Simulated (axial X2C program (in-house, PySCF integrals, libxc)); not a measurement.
# BrCu: properties at the nuclei

Wanted for BrCu: properties at the nuclei, at the two-component level.

Computed with an in-house X2C program for linear molecules on PySCF integrals. Level: two-component X2C with atomic mean-field terms, Br dyall-cv3z, Cu dyall-cv3z.

All values are calculated.

## 1. Set-up

Contents of task.json:

```json
{"zs": [35, 29], "q": 0, "bas": ["dyall-cv3z", "dyall-cv3z"], "r0": 2.26, "levels": ["PBE0", "HF", "B3LYP", "r2SCAN", "BP86"], "nst": 3}
```

Keys: zs atomic numbers; q charge; bas basis sets; r0 starting distance in Å; levels methods (HF also brings MP2); nst determinants followed.

The run is started by

```console
python soeom.py task.json out
```

Nuclei are Gaussian, cores are contracted, and the Gaunt term is on.

## 2. Expectation values, lowest determinant

R = 2.179 Å. State: Ω = 0 (closed shell).

Output of the PBE0 run:

```text
two-component X2C + atomic mean field  PBE0
basis functions 207  fitting functions 1161  grid points 5800
iter        total energy     max residual
   1      -4259.319557538     1.06e-05
   2      -4259.319557537     3.04e-05
   3      -4259.319557543     2.85e-06
   4      -4259.319557543     1.67e-06
converged
one-electron -6419.49427326  Coulomb 2075.67400836  exact exchange -39.38174245  xc functional -121.11193189  nuclear repulsion 246.49603905  atomic mean-field constant -1.50165734
```

The highest occupied spinor is 72% Br p, 22% Cu d, 5% Cu p.

| level | qzz Br (a.u.) | qzz Cu (a.u.) | μ (D) |
| --- | --- | --- | --- |
| PBE0 | 4.14 | 0.18 | 4.66 |
| HF | 2.44 | -0.71 | 6.18 |
| B3LYP | 4.46 | 0.35 | 4.35 |
| r2SCAN | 4.43 | 0.36 | 4.30 |
| BP86 | 4.91 | 0.68 | 3.84 |

Eeff is the effective electric field on the electron dipole moment in this Ω state and Ws the scalar–pseudoscalar constant (defined with the proton number Z and per Ω); A∥ is the parallel hyperfine constant, which follows by multiplying with the nuclear g factor gI = μI/(I μN); qzz is the electric field gradient, eQq0 = 234.96 MHz × Q/barn × qzz; μ is positive if Cu is the positive end. The operators were transformed with the bare-nucleus X2C matrices.

## 3. Expectation values, a higher determinant

R = 2.179 Å. State: Ω = 2 (excess of +ω over −ω: ω = 1/2, ω = 3/2), 2.13 eV above the lowest in the PBE0 search for states (made at or near this distance, with looser thresholds).

Output of the PBE0 run:

```text
two-component X2C + atomic mean field  PBE0
basis functions 207  fitting functions 1161  grid points 5800
iter        total energy     max residual
   1      -4259.241304120     5.03e-05
   2      -4259.241303954     1.57e-04
   3      -4259.241304142     2.02e-05
   4      -4259.241304148     1.23e-05
   5      -4259.241304150     4.66e-06
converged
one-electron -6414.40545758  Coulomb 2070.49931825  exact exchange -39.34383852  xc functional -120.98570800  nuclear repulsion 246.49603905  atomic mean-field constant -1.50165734
```

The highest occupied spinor is 60% Cu s, 26% Cu p, 11% Br p.

| level | Eeff magnitude (GV/cm) | Ws magnitude Br (kHz) | A∥/gI Br (MHz) | qzz Br (a.u.) | A∥/gI Cu (MHz) | qzz Cu (a.u.) | μ (D) |
| --- | --- | --- | --- | --- | --- | --- | --- |
| PBE0 | 2.94 | 0.294 | 263 | 0.47 | 1070 | 0.09 | 0.43 |
| HF | 2.83 | 0.214 | 84.9 | 1.90 | 1070 | -0.24 | 2.25 |
| B3LYP | 2.97 | 0.306 | 306 | 0.09 | 1050 | 0.12 | 0.16 |
| r2SCAN | 3.06 | 0.326 | 335 | -0.25 | 1040 | -0.04 | -0.24 |
| BP86 | 2.87 | 0.31 | 346 | -0.30 | 1000 | 0.12 | -0.45 |

## 4. Expectation values, a higher determinant

R = 2.179 Å. State: Ω = 1 (excess of +ω over −ω: 2 × ω = 1/2), 2.18 eV above the lowest in the PBE0 search for states (made at or near this distance, with looser thresholds).

Output of the PBE0 run:

```text
two-component X2C + atomic mean field  PBE0
basis functions 207  fitting functions 1161  grid points 5800
iter        total energy     max residual
   1      -4259.239405774     9.25e-06
   2      -4259.239405773     1.68e-05
   3      -4259.239405776     4.33e-06
   4      -4259.239405776     2.77e-06
converged
one-electron -6414.28616877  Coulomb 2070.41256950  exact exchange -39.36037751  xc functional -120.99981070  nuclear repulsion 246.49603905  atomic mean-field constant -1.50165734
```

The highest occupied spinor is 56% Cu s, 28% Cu p, 13% Br p.

| level | Eeff magnitude (GV/cm) | Ws magnitude Br (kHz) | A∥/gI Br (MHz) | qzz Br (a.u.) | A∥/gI Cu (MHz) | qzz Cu (a.u.) | μ (D) |
| --- | --- | --- | --- | --- | --- | --- | --- |
| PBE0 | 2.52 | 0.508 | 234 | 3.80 | 2070 | 1.77 | 1.55 |
| HF | 2.78 | 0.446 | 153 | 1.97 | 1640 | 1.83 | 2.41 |
| B3LYP | 2.45 | 0.509 | 259 | 4.13 | 2140 | 1.67 | 1.40 |
| r2SCAN | 2.28 | 0.475 | 265 | 4.17 | 2250 | 1.57 | 1.18 |
| BP86 | 2.3 | 0.605 | 347 | 3.49 | 2190 | 1.09 | 0.50 |

## 5. Summary of results

```
                                        quantity                                           value
                              lowest determinant                            Ω = 0 (closed shell)
                             qzz Br (a.u.), PBE0                                            4.14
                             qzz Cu (a.u.), PBE0                                            0.18
                                     μ (D), PBE0                                            4.66
                              higher determinant  Ω = 2 (excess of +ω over −ω: ω = 1/2, ω = 3/2)
Eeff magnitude (GV/cm), PBE0, higher determinant                                            2.94
 Ws magnitude Br (kHz), PBE0, higher determinant                                           0.294
        A∥/gI Br (MHz), PBE0, higher determinant                                             263
         qzz Br (a.u.), PBE0, higher determinant                                            0.47
                              higher determinant       Ω = 1 (excess of +ω over −ω: 2 × ω = 1/2)
Eeff magnitude (GV/cm), PBE0, higher determinant                                            2.52
 Ws magnitude Br (kHz), PBE0, higher determinant                                           0.508
        A∥/gI Br (MHz), PBE0, higher determinant                                             234
         qzz Br (a.u.), PBE0, higher determinant                                            3.80
```

In words: The expectation values come from single determinants, which for open shells can mix terms of unlike spin or miss the lowest Ω, so a determinant need not be a state. Eeff is the effective electric field on the electron dipole moment in this Ω state and Ws the scalar–pseudoscalar constant (defined with the proton number Z and per Ω); A∥ is the parallel hyperfine constant, which follows by multiplying with the nuclear g factor gI = μI/(I μN); qzz is the electric field gradient, eQq0 = 234.96 MHz × Q/barn × qzz; μ is positive if Cu is the positive end. The operators were transformed with the bare-nucleus X2C matrices.

Time and hardware: 3 timed runs behind this (inputs of 2 atoms) needed 2.5 to 4.1 s of wall time each, on one thread of Intel Xeon 6975P-C (Granite Rapids). The hosts were shared with other jobs, which can slow a run.
